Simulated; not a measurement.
# Sr2BN4: a trial structure relaxed, part 3 of 3

Where does this trial cell of Sr2BN4 go when cell and atoms are let free?

DFT PBE, scalar-relativistic, plane waves, PAW. The steps go on from the part before.

## Step 5: Full relaxation

The end of the coarse run is made exact in the group found at a tolerance of 0.06 Å and reduced to its primitive cell.

Input file input.yaml:

```yaml
crystal:
  lattice:
    - [-2.086037089, 2.086037089, 5.6237059346]
    - [2.086037089, -2.086037089, 5.6237059346]
    - [2.086037089, 2.086037089, -5.6237059346]
  atoms:
    - { symbol: Sr, position: [0.3622209166, 0.3622209166, 0.0] }
    - { symbol: Sr, position: [0.6377790834, 0.6377790834, 0.0] }
    - { symbol: B, position: [0.0, 0.0, 0.0] }
    - { symbol: "N", position: [0.8757598709, 0.8757598709, 0.0] }
    - { symbol: "N", position: [0.1242401291, 0.1242401291, 0.0] }
    - { symbol: "N", position: [0.0, 0.5, 0.5], spin: 0.36 }
    - { symbol: "N", position: [0.5, 0.0, 0.5], spin: 0.36 }
basis:
  ecutwfc: 420
kpoints:
  mp_grid: { grid: [12, 12, 12] }
hamiltonian:
  xc: pbe
scf:
  occupations: { method: gaussian, width: 0.1 }
output:
  forces: true
  stress: true
  eigenvalues: true
  populations: true
magnetization:
  spin_polarized: true
relax:
  adjacent_minimum: "off"
  f_tol: 0.01
  max_steps: 80
  cell: { stress_tol: 0.05 }
```

Launch:

```bash
dft run input.yaml --threads 1 --pin off --max-ram 2560MiB --backend cpu --events-out ev --progress --plain --runs-dir out
```

The log of the run:

```text
Warning: RAYON_NUM_THREADS=1 ignored (pool sized by the plan → 1); use --threads N
basis.fft_grid_basis auto: the FFT boxes are laid along the combinations [[1, 0, 1], [0, 1, 1], [0, 0, 1]] of the cell's own vectors, 4.172, 4.172 and 6.351 Å long. The dense box has 30×30×45 points. Along the cell's own vectors, as sized, it would have 45×45×45, 2.25 times as many. Of the 16 symmetry operations that the crystal satisfies within crystal.symmetry.tolerance (time reversal apart; of a slab, those that keep its plane) the dense box along the cell's own vectors carries 16, and the one as laid loses 12 of those. basis.fft_grid_basis: typed keeps the cell's own vectors: state it where this run's energies or levels are differenced outside the engine with another run's, or held beside a run that keeps those vectors.
Engine: dft, aarch64-unknown-linux-gnu
Pseudopotentials: kind: paw
Pseudopotential: Sr, paw, valence charge 10, recommended cutoff 420 eV (normal), Sr.paw
Pseudopotential: B, paw, valence charge 3, recommended cutoff 420 eV (normal), B.paw
Pseudopotential: N, paw, valence charge 5, recommended cutoff 420 eV (normal), N.paw
Functional definition: PBE
  parameter kappa = 0.804
  parameter beta = 0.06672455060314922
  exchange = pbe_x(kappa = kappa, mu = beta*pi^2/3)
  correlation = pbe_c(beta = beta)
Crystal: 7 atoms, lattice volume = 97.887 Å³
Basis set: ecut = 420 eV, 1935 PW (Γ), FFT grids on a1+a3, a2+a3, a3, exchange–correlation on 60×60×90 points (8 copies of the dense FFT grid, shifted against one another)
Bands: 29, of which v1, the nominal top of the filled ones, is band 22 counted from 1 (21 counted from 0)
Symmetry: 16 space group operations
Space group: I4/mmm (ITA 139), of the structure as read, at distance tolerance 4.6e-5 Å
Magnetic group: BNS 139.531 (UNI 1191), of the structure as read, at distance tolerance 4.6e-5 Å
k-points: 163 of 1728
Non-local potential: Sr, projectors of the file, l = 0: 3, l = 1: 2, l = 2: 2
Non-local potential: B, projectors of the file, l = 0: 2, l = 1: 2, l = 2: 1
Non-local potential: N, projectors of the file, l = 0: 2, l = 1: 2, l = 2: 1
PAW form: soft (Blöchl's): semilocal exchange-correlation on the pseudo side does not see the compensation charge
PAW one-centre angular grid: Sr, 110 points (default); XC on 64 Gauss nodes
PAW one-centre angular grid: B, 110 points (default); XC on 64 Gauss nodes
PAW one-centre angular grid: N, 110 points (default); XC on 64 Gauss nodes
Initial density: superposition of atomic densities (chi_scale 0.1, normalization cell, long waves kept (reshape's long-wave potential 0.08 eV rms))
Starting moments: Σ|m| = 0.72 μB on 2 of 7 sites
Initial wavefunctions: pseudopotential atomic-orbital guess
Functional: x = pbe(κ = 0.804, μ = 0.2195149727645171), c = pbe(β = 0.06672455060314922)
SCF iter   1: F=—  HF=-8779.892611 eV  |F-HF|=—  |Δ(HF+E_count)|=         —  Δρ=4.13e-2 (↑3.91e-2 ↓4.13e-2)  dr2=6.90e0  dr2_m=1.67e-2  M=0.722 μB ∫|m|=0.734 μB  β_m=0.30  ethr=3.10e-3  ⟨swp⟩=10.9  Hψ=59888  notcnv=0
preconditioner: auto → Kerker (q_TF=auto, 2.379 Å⁻¹)  [metal: Δε(μ)=0.003 eV  Ē_g=12.814 eV  σ=0.100 eV  W_gap=0.02  n_scr=24 (ndim 8)  ℏωp=23.4 eV  f_vac=0.000  D(μ)=4.27/eV (n_scr^D=32)]
spin=Collinear: Kerker preconditioning applied to the charge; magnetization (m = ρ↑ − ρ↓) channel mixes plain (no charge-response kernel on spin).
SCF iter   2: F=—  HF=-8778.943781 eV  |F-HF|=—  |Δ(HF+E_count)|=   9.49e-1  Δρ=2.93e-2 (↑2.65e-2 ↓2.93e-2)  dr2=3.38e0  dr2_m=1.10e-2  M=0.677 μB ∫|m|=0.693 μB  β_m=0.30  ethr=3.10e-3  ⟨swp⟩=2.7  Hψ=15623  notcnv=0  defer=733
SCF iter   3: F=—  HF=-8778.032954 eV  |F-HF|=—  |Δ(HF+E_count)|=   9.11e-1  Δρ=1.26e-2 (↑1.12e-2 ↓1.26e-2)  dr2=7.72e-1  dr2_m=7.00e-3  M=0.617 μB ∫|m|=0.638 μB  β_m=0.30  ethr=3.10e-3  ⟨swp⟩=3.8  Hψ=17413  notcnv=0  defer=733
SCF iter   4: F=—  HF=-8777.800519 eV  |F-HF|=—  |Δ(HF+E_count)|=   2.32e-1  Δρ=7.67e-3 (↑7.67e-3 ↓5.99e-3)  dr2=1.31e-1  dr2_m=3.08e-3  M=0.615 μB ∫|m|=0.633 μB  β_m=0.30  ethr=1.80e-3  ⟨swp⟩=4.0  Hψ=21043  notcnv=0  defer=738
SCF iter   5: F=—  HF=-8777.801058 eV  |F-HF|=—  |Δ(HF+E_count)|=   5.39e-4  Δρ=3.40e-3 (↑3.40e-3 ↓3.15e-3)  dr2=4.22e-2  dr2_m=1.84e-3  M=0.610 μB ∫|m|=0.629 μB  β_m=0.30  ethr=3.04e-4  ⟨swp⟩=2.0  Hψ=13347  notcnv=0  defer=738
SCF iter   6: F=—  HF=-8777.805992 eV  |F-HF|=—  |Δ(HF+E_count)|=   4.93e-3  Δρ=2.00e-3 (↑1.88e-3 ↓2.00e-3)  dr2=1.19e-2  dr2_m=1.05e-3  M=0.631 μB ∫|m|=0.649 μB  β_m=1.00  ethr=9.82e-5  ⟨swp⟩=1.0  Hψ=8746  notcnv=0  defer=738
SCF iter   7: F=—  HF=-8777.809400 eV  |F-HF|=—  |Δ(HF+E_count)|=   3.41e-3  Δρ=1.57e-3 (↑8.14e-4 ↓1.57e-3)  dr2=3.86e-3  dr2_m=3.57e-4  M=0.650 μB ∫|m|=0.670 μB  β_m=1.00  ethr=2.76e-5  ⟨swp⟩=2.4  Hψ=13897  notcnv=0  defer=738
SCF iter   8: F=—  HF=-8777.811023 eV  |F-HF|=—  |Δ(HF+E_count)|=   1.62e-3  Δρ=8.48e-4 (↑8.48e-4 ↓5.11e-4)  dr2=2.14e-3  dr2_m=2.44e-4  M=0.674 μB ∫|m|=0.696 μB  β_m=1.00  ethr=8.97e-6  ⟨swp⟩=2.4  Hψ=13733  notcnv=0  defer=738
SCF iter   9: F=—  HF=-8777.811159 eV  |F-HF|=—  |Δ(HF+E_count)|=   1.35e-4  Δρ=7.07e-4 (↑7.07e-4 ↓4.86e-4)  dr2=2.23e-4  dr2_m=2.63e-4  M=0.702 μB ∫|m|=0.724 μB  β_m=1.00  ethr=4.99e-6  ⟨swp⟩=2.1  Hψ=12000  notcnv=0  defer=738
SCF iter  10: F=—  HF=-8777.811548 eV  |F-HF|=—  |Δ(HF+E_count)|=   3.89e-4  Δρ=6.32e-4 (↑5.74e-4 ↓6.32e-4)  dr2=9.79e-5  dr2_m=2.93e-4  M=0.734 μB ∫|m|=0.757 μB  β_m=1.00  ethr=5.20e-7  ⟨swp⟩=2.3  Hψ=14834  notcnv=0  defer=738
SCF iter  11: F=—  HF=-8777.811954 eV  |F-HF|=—  |Δ(HF+E_count)|=   4.06e-4  Δρ=6.67e-4 (↑5.46e-4 ↓6.67e-4)  dr2=7.09e-5  dr2_m=3.05e-4  M=0.766 μB ∫|m|=0.790 μB  β_m=1.00  ethr=2.28e-7  ⟨swp⟩=2.0  Hψ=15857  notcnv=0  defer=738
SCF iter  12: F=—  HF=-8777.812367 eV  |F-HF|=—  |Δ(HF+E_count)|=   4.13e-4  Δρ=6.94e-4 (↑5.71e-4 ↓6.94e-4)  dr2=8.74e-5  dr2_m=3.26e-4  M=0.799 μB ∫|m|=0.824 μB  β_m=1.00  ethr=1.65e-7  ⟨swp⟩=2.0  Hψ=15157  notcnv=0  defer=738
SCF iter  13: F=—  HF=-8777.812882 eV  |F-HF|=—  |Δ(HF+E_count)|=   5.14e-4  Δρ=9.59e-4 (↑6.48e-4 ↓9.59e-4)  dr2=5.14e-4  dr2_m=4.12e-4  M=0.837 μB ∫|m|=0.863 μB  β_m=1.00  ethr=1.65e-7  ⟨swp⟩=2.0  Hψ=15123  notcnv=0  defer=738
SCF iter  14: F=—  HF=-8777.813301 eV  |F-HF|=—  |Δ(HF+E_count)|=   4.19e-4  Δρ=6.54e-4 (↑6.54e-4 ↓5.29e-4)  dr2=5.03e-5  dr2_m=2.95e-4  M=0.866 μB ∫|m|=0.893 μB  β_m=1.00  ethr=1.65e-7  ⟨swp⟩=2.1  Hψ=15447  notcnv=0  defer=738
SCF iter  15: F=—  HF=-8777.813861 eV  |F-HF|=—  |Δ(HF+E_count)|=   5.60e-4  Δρ=9.63e-4 (↑6.38e-4 ↓9.63e-4)  dr2=4.46e-4  dr2_m=4.48e-4  M=0.907 μB ∫|m|=0.935 μB  β_m=1.00  ethr=1.17e-7  ⟨swp⟩=2.1  Hψ=15305  notcnv=0  defer=738
SCF iter  16: F=—  HF=-8777.814555 eV  |F-HF|=—  |Δ(HF+E_count)|=   6.94e-4  Δρ=1.22e-3 (↑7.69e-4 ↓1.22e-3)  dr2=1.17e-3  dr2_m=5.36e-4  M=0.950 μB ∫|m|=0.980 μB  β_m=1.00  ethr=1.17e-7  ⟨swp⟩=2.0  Hψ=15294  notcnv=0  defer=738
SCF iter  17: F=—  HF=-8777.815348 eV  |F-HF|=—  |Δ(HF+E_count)|=   7.93e-4  Δρ=1.46e-3 (↑9.21e-4 ↓1.46e-3)  dr2=2.12e-3  dr2_m=6.07e-4  M=0.996 μB ∫|m|=1.027 μB  β_m=1.00  ethr=1.17e-7  ⟨swp⟩=2.0  Hψ=15407  notcnv=0  defer=735
SCF iter  18: F=—  HF=-8777.816186 eV  |F-HF|=—  |Δ(HF+E_count)|=   8.38e-4  Δρ=1.61e-3 (↑1.03e-3 ↓1.61e-3)  dr2=3.03e-3  dr2_m=6.36e-4  M=1.043 μB ∫|m|=1.075 μB  β_m=1.00  ethr=1.17e-7  ⟨swp⟩=2.1  Hψ=15554  notcnv=0  defer=722
SCF iter  19: F=—  HF=-8777.817170 eV  |F-HF|=—  |Δ(HF+E_count)|=   9.84e-4  Δρ=1.82e-3 (↑1.22e-3 ↓1.82e-3)  dr2=4.55e-3  dr2_m=6.47e-4  M=1.090 μB ∫|m|=1.123 μB  β_m=1.00  ethr=1.17e-7  ⟨swp⟩=2.1  Hψ=15443  notcnv=0  defer=716
SCF iter  20: F=—  HF=-8777.818096 eV  |F-HF|=—  |Δ(HF+E_count)|=   9.26e-4  Δρ=1.91e-3 (↑1.33e-3 ↓1.91e-3)  dr2=5.75e-3  dr2_m=5.81e-4  M=1.133 μB ∫|m|=1.169 μB  β_m=1.00  ethr=1.17e-7  ⟨swp⟩=2.1  Hψ=15524  notcnv=0  defer=709
SCF iter  21: F=—  HF=-8777.819216 eV  |F-HF|=—  |Δ(HF+E_count)|=   1.12e-3  Δρ=2.11e-3 (↑1.59e-3 ↓2.11e-3)  dr2=8.16e-3  dr2_m=4.98e-4  M=1.174 μB ∫|m|=1.211 μB  β_m=1.00  ethr=1.17e-7  ⟨swp⟩=2.1  Hψ=15472  notcnv=0  defer=704
SCF iter  22: F=—  HF=-8777.820153 eV  |F-HF|=—  |Δ(HF+E_count)|=   9.36e-4  Δρ=2.20e-3 (↑1.76e-3 ↓2.20e-3)  dr2=9.91e-3  dr2_m=3.64e-4  M=1.207 μB ∫|m|=1.246 μB  β_m=1.00  ethr=1.17e-7  ⟨swp⟩=2.0  Hψ=15471  notcnv=0  defer=701
SCF iter  23: F=—  HF=-8777.820900 eV  |F-HF|=—  |Δ(HF+E_count)|=   7.48e-4  Δρ=2.21e-3 (↑1.88e-3 ↓2.21e-3)  dr2=1.13e-2  dr2_m=2.40e-4  M=1.234 μB ∫|m|=1.274 μB  β_m=0.30  ethr=1.17e-7  ⟨swp⟩=2.0  Hψ=15405  notcnv=0  defer=700
Mixer restart at iter 23: flushing history
spin-set hold released at iteration 23 (site moments' squared step at or under half its running peak, from the soft ceiling on): the magnetisation degrees of freedom join the quasi-Newton model from the next iteration; the mixer history was flushed
SCF iter  24: F=—  HF=-8777.820028 eV  |F-HF|=—  |Δ(HF+E_count)|=   8.72e-4  Δρ=1.43e-3 (↑1.17e-3 ↓1.43e-3)  dr2=3.06e-3  dr2_m=1.45e-4  M=1.231 μB ∫|m|=1.273 μB  β_m=0.46  ethr=1.17e-7  ⟨swp⟩=3.1  Hψ=17824  notcnv=0  defer=696
SCF iter  25: F=—  HF=-8777.819894 eV  |F-HF|=—  |Δ(HF+E_count)|=   1.34e-4  Δρ=7.58e-4 (↑4.76e-4 ↓7.58e-4)  dr2=1.08e-3  dr2_m=1.24e-4  M=1.242 μB ∫|m|=1.285 μB  β_m=0.52  ethr=1.17e-7  ⟨swp⟩=2.5  Hψ=16110  notcnv=0  defer=690
SCF iter  26: F=—  HF=-8777.819901 eV  |F-HF|=—  |Δ(HF+E_count)|=   7.05e-6  Δρ=3.24e-4 (↑3.24e-4 ↓2.64e-4)  dr2=6.26e-5  dr2_m=6.54e-5  M=1.251 μB ∫|m|=1.296 μB  β_m=0.76  ethr=1.17e-7  ⟨swp⟩=2.2  Hψ=15810  notcnv=0  defer=682
SCF iter  27: F=—  HF=-8777.819969 eV  |F-HF|=—  |Δ(HF+E_count)|=   6.77e-5  Δρ=1.11e-4 (↑7.22e-5 ↓1.11e-4)  dr2=4.35e-6  dr2_m=6.79e-6  M=1.269 μB ∫|m|=1.316 μB  β_m=0.82  ethr=1.17e-7  ⟨swp⟩=2.0  Hψ=15495  notcnv=0  defer=678
SCF iter  28: F=—  HF=-8777.819979 eV  |F-HF|=—  |Δ(HF+E_count)|=   1.06e-5  Δρ=4.52e-5 (↑4.52e-5 ↓3.54e-5)  dr2=9.27e-7  dr2_m=1.00e-6  M=1.275 μB ∫|m|=1.322 μB  β_m=0.91  ethr=1.01e-8  ⟨swp⟩=2.1  Hψ=15393  notcnv=0  defer=677
SCF iter  29: F=—  HF=-8777.819981 eV  |F-HF|=—  |Δ(HF+E_count)|=   1.93e-6  Δρ=1.13e-5 (↑9.42e-6 ↓1.13e-5)  dr2=6.50e-8  dr2_m=7.98e-8  M=1.277 μB ∫|m|=1.325 μB  β_m=0.95  ethr=2.33e-10  ⟨swp⟩=12.9  Hψ=60088  notcnv=0
SCF iter  30: F=—  HF=-8777.819981 eV  |F-HF|=—  |Δ(HF+E_count)|=   1.68e-7  Δρ=3.41e-6 (↑3.31e-6 ↓3.41e-6)  dr2=6.68e-9  dr2_m=8.13e-9  M=1.278 μB ∫|m|=1.326 μB  β_m=0.98  ethr=1.51e-10  ⟨swp⟩=5.5  Hψ=34886  notcnv=0
SCF iter  31: F=-8777.819981 eV  HF=-8777.819981 eV  |F-HF|=8.37e-11  |Δ(HF+E_count)|=   1.97e-8  Δρ=7.41e-7 (↑7.15e-7 ↓7.41e-7)  dr2=5.49e-10  dr2_m=3.72e-10  M=1.278 μB ∫|m|=1.326 μB  ethr=1.55e-11  ⟨swp⟩=4.1  Hψ=26272  notcnv=0
SCF 1 converged in 31 iterations: F = -8777.819981 eV  dr2 = 5.49e-10
relax step   1: F+E_penalty+E_count = -8777.81998140 eV  Δ(F+E_penalty+E_count) = +0.000e0 eV  max|allowed force component| = 1.352e-1 eV/Å  Δτ_max = 0.0000 Å  P = +0.369 GPa  Ω = 97.887 Å³  (31 SCF iters, dr2 threshold 1.00e-7 eV, accepted)
[... 16 lines left out ...]
relax step   2: F+E_penalty+E_count = -8777.81963425 eV  Δ(F+E_penalty+E_count) = +3.472e-4 eV  max|allowed force component| = 7.537e-2 eV/Å  Δτ_max = 0.0078 Å  P = -0.025 GPa  Ω = 98.091 Å³  energy of the carried Pulay correction = -4.745e-4 eV  (7 SCF iters, dr2 threshold 7.00e-7 eV, accepted)
[... 14 lines left out ...]
relax step   3: F+E_penalty+E_count = -8777.81983604 eV  Δ(F+E_penalty+E_count) = -2.018e-4 eV  max|allowed force component| = 4.487e-2 eV/Å  Δτ_max = 0.0071 Å  P = -0.120 GPa  Ω = 98.181 Å³  energy of the carried Pulay correction = -6.823e-4 eV  (8 SCF iters, dr2 threshold 3.55e-7 eV, accepted)
[... 12 lines left out ...]
relax step   4: F+E_penalty+E_count = -8777.82019590 eV  Δ(F+E_penalty+E_count) = -3.599e-4 eV  max|allowed force component| = 3.288e-3 eV/Å  Δτ_max = 0.0015 Å  P = -0.000 GPa  Ω = 98.074 Å³  energy of the carried Pulay correction = -4.345e-4 eV  (7 SCF iters, dr2 threshold 1.26e-7 eV, accepted)
[... 12 lines left out ...]
relax step   5: F+E_penalty+E_count = -8777.82063385 eV  Δ(F+E_penalty+E_count) = -4.380e-4 eV  max|allowed force component| = 3.301e-3 eV/Å  Δτ_max = 0.0000 Å  P = +0.007 GPa  Ω = 98.074 Å³  stress off target by 7.28e-3 GPa  SCF on the basis re-selected at this cell (its energy is not comparable with the rows above)  (6 SCF iters)
basis re-selected at this cell: Δ(F+E_penalty+E_count) = -4.380e-4 eV, ΔP = +0.007 GPa vs the last step (what re-selecting the basis moved, of the pressure what is left beyond the Pulay correction that the steps carried, after the strain that the cell walked since its last selection, with what the two solves' SCF thresholds leave and, on support functions, any second-order correction that the steps lacked; it is no measure of the basis error at this ecutwfc). This SCF's stress stands 7.28e-3 GPa from its target on what of the cell is left free (relax.cell.stress_tol is 5.00e-2 GPa) and its largest allowed force component is 3.30e-3 eV/Å (relax.f_tol is 1.00e-2 eV/Å): within both
SCF converged after 6 iterations
Magnetization: 1.2939 μB (22.1469 up, 20.8531 down)
Absolute magnetization: 1.3424 μB (∫|ρ↑−ρ↓|, with the PAW one-centre terms)
Spin contamination: 0.0116 ħ² per cell (⟨S²⟩ above its minimum at these occupations)
Per-site moments (μB) at R_I (Å): [(0.0024615028594993735, 1.0731477795516204), (0.002461502859499398, 1.0731477795516204), (-0.006482119295999971, 0.5777844734205513), (0.07749517183202861, 0.5777844734205513), (0.07749517183202861, 0.5777844734205513), (0.4167079704711575, 0.8612568377323171), (0.41670797047115765, 0.8612568377323171)]
Free energy (F): -8777.820634 eV
Harris-Foulkes:  -8777.820634 eV  (|F-HF|=9.09e-12)
Internal energy: -8777.804066 eV  (E = F + TS)
E sigma→0 (E₀):  -8777.812350 eV
Entropy (-TS):   -0.016568 eV (-2.367 meV/atom)
Fermi energy:    8.294148 eV
--- Per-component energies (eV) ---
  E_band       = -132.830861
  E_kinetic    = 1045.721885
  E_local      = -2043.629213  (includes V_loc(G=0)·N_el)
  E_nonlocal   = 602.646980
  E_hartree    = 541.282887
  E_xc         = -616.205144
  E_vxc        = -663.660899  (∫ρ·V_xc dr)
  E_paw        = -5973.617205  (= ΣΔE_a)
  E_vpaw       = -156.475840  (= ΣTr[D̂ρ^β])
  E_aug_tail   = 0.000339  (compensation charges beyond the density's cutoff)
  E_ewald      = -2334.004594
  E_smearing   = -0.016568  (= −TS)
  E_closure    = -0.000000  (closes the sum)
  Σ components = -8777.820634   (vs F -8777.820634, Δ=0.00e0)
--- Forces (eV/Å), atoms counted from 1 ---
  atom   1  Sr     0.00000000     0.00000000    -0.00071685
  atom   2  Sr     0.00000000     0.00000000     0.00071685
  atom   3  B     -0.00000000     0.00000000     0.00000000
  atom   4  N     -0.00000000     0.00000000    -0.00330130
  atom   5  N      0.00000000     0.00000000     0.00330130
  atom   6  N      0.00000000     0.00000000    -0.00000000
  atom   7  N      0.00000000     0.00000000    -0.00000000
  max |Σ_I F_I| component: 2.26e-17 eV/Å
--- Stress (GPa, compression-positive) ---
        0.007279       0.000000       0.000000
        0.000000       0.007279      -0.000000
        0.000000      -0.000000       0.006446
  P = ⅓ Tr σ = 0.0070 GPa (0.070 kbar)
--- Band table (eV; the first three rows and the last of 326) ---
  k-point 0 ↑: bands = ["-25.5629", "-25.4171", "-8.7963", "-7.7146", "-7.5780", "-7.5780", "-7.5365", "-7.5365", "-7.4090", "-6.1470", "-4.1791", "-3.1118", "2.4557", "2.4557", "3.2042", "4.1408", "6.2766", "6.6167", "6.6167", "6.7529", "7.1424", "7.1424", "9.0101", "9.0101", "11.7998", "13.0919", "13.3236", "13.5503", "13.9463"]
[... 3 lines left out ...]
--- Relaxed structure (4 steps of the walk, 4 accepted, 1 SCFs on fresh bases) ---
  F+E_penalty+E_count = -8777.82063385 eV   max|allowed force component| = 3.301e-3 eV/Å   (the final SCF, on the basis selected at the relaxed cell)
  cell:  # Å, volume = 98.0742 Å³
    - [-2.087895364199557, 2.087895364199557, 5.6244160599377935]
    - [2.087895364199557, -2.087895364199557, 5.6244160599377935]
    - [2.087895364199557, 2.087895364199557, -5.6244160599377935]
  atoms:
    - { symbol: Sr, position: [0.3620256148087503, 0.3620256148087503, 2.8643871789078842e-34] }
    - { symbol: Sr, position: [0.6379743851912497, 0.6379743851912497, 2.131095760688746e-34] }
    - { symbol: B, position: [1.927914057196546e-20, 1.9279140571965456e-20, -2.12071446321129e-34] }
    - { symbol: N, position: [0.8754813284074363, 0.8754813284074363, 3.1271173229965066e-34] }
    - { symbol: N, position: [0.12451867159256366, 0.12451867159256366, -2.9549730365190656e-35] }
    - { symbol: N, position: [1.9279140571965583e-20, 0.5, 0.5] }
    - { symbol: N, position: [0.5, 1.9279140571965652e-20, 0.5] }
--- Löwdin populations: 7 sites ---
  site symbol       q [e]    m [muB]
     0     Sr      8.2972     0.0091
     1     Sr      8.2972     0.0091
     2      B      2.7714    -0.0445
     3      N      5.6968     0.1433
     4      N      5.6968     0.1433
     5      N      5.7804     0.5185
     6      N      5.7804     0.5185
  spilling = 0.015811 (of n_electrons = 43.000000)
```

Run time: 13 min. Hardware: 1 thread of Arm Neoverse N1, shared host; peak memory 0.85 GiB.

The steps of the relaxation:

| step | E - E(step 1) (eV/cell) | largest force component (eV/Å) | pressure (GPa) | volume (Å³) |
| --- | --- | --- | --- | --- |
| 1 | 0.0000 | 0.1352 | 0.37 | 97.89 |
| 2 | 0.0003 | 0.0754 | -0.03 | 98.09 |
| 3 | 0.0001 | 0.0449 | -0.12 | 98.18 |
| 4 | -0.0002 | 0.0033 | 0.00 | 98.07 |
| 5 | -0.0007 | 0.0033 | 0.01 | 98.07 |

Step 1 is the start. Step 5 repeats the geometry before it on a plane-wave basis chosen anew for that cell, so its energy need not be comparable with the rows above.

Lengths and angles in the start's conventional setting:

|  | before | after | change |
| --- | --- | --- | --- |
| a (Å) | 4.172 | 4.176 | +0.1 % |
| b (Å) | 4.172 | 4.176 | +0.1 % |
| c (Å) | 11.247 | 11.249 | 0.0 % |
| volume (Å³/atom) | 13.98 | 14.01 | +0.2 % |
| shortest distance (Å) | 1.397 | 1.401 | +0.2 % |
| space group (0.01 Å) | I4/mmm | I4/mmm | same |

Forces and stress were held to the start's 16 operations: a distortion of lower symmetry was not tested.

By site:

```csv
atom,moment in the atom's sphere (μB),Löwdin electrons
Sr1,0.00,8.30
Sr2,0.00,8.30
B3,-0.01,2.77
N4,0.08,5.70
N5,0.08,5.70
N6,0.42,5.78
N7,0.42,5.78
```

The Löwdin counts miss 0.68 of the 43 electrons, which the atomic orbitals do not span, so they are no charges.

## Step 6: Summary of results

This closing draws on all 3 parts. Changes of volume or cell count from the first structure of part 1.

| quantity | value |
| --- | --- |
| symmetry at the end (tolerance 0.05 Å) | space group I4/mmm (No. 139) |
| conventional cell | a = 4.176 Å, b = 4.176 Å, c = 11.249 Å, α = 90.00°, β = 90.00°, γ = 90.00° |
| volume | 14.01 Å³/atom |
| energy over the elements (uncorrected; H, N, O, F and Cl as molecules) | +0.37 eV/atom |
| gap on the mesh | none (metal) |
| total moment | 1.29 μB/cell |

In words: The space group I4/mmm (No. 139) is kept, and the volume per atom grows by 9.3 % from the first guess. With a positive formation energy it can't be a ground state. No finished test with a distortion of lower symmetry is shown, so the end may be a saddle point. An odd count of electrons in a cell without spin polarisation forces a partly filled band, so those cells are metals by count; spin or a larger cell could change that. Other magnetic orders were not searched.
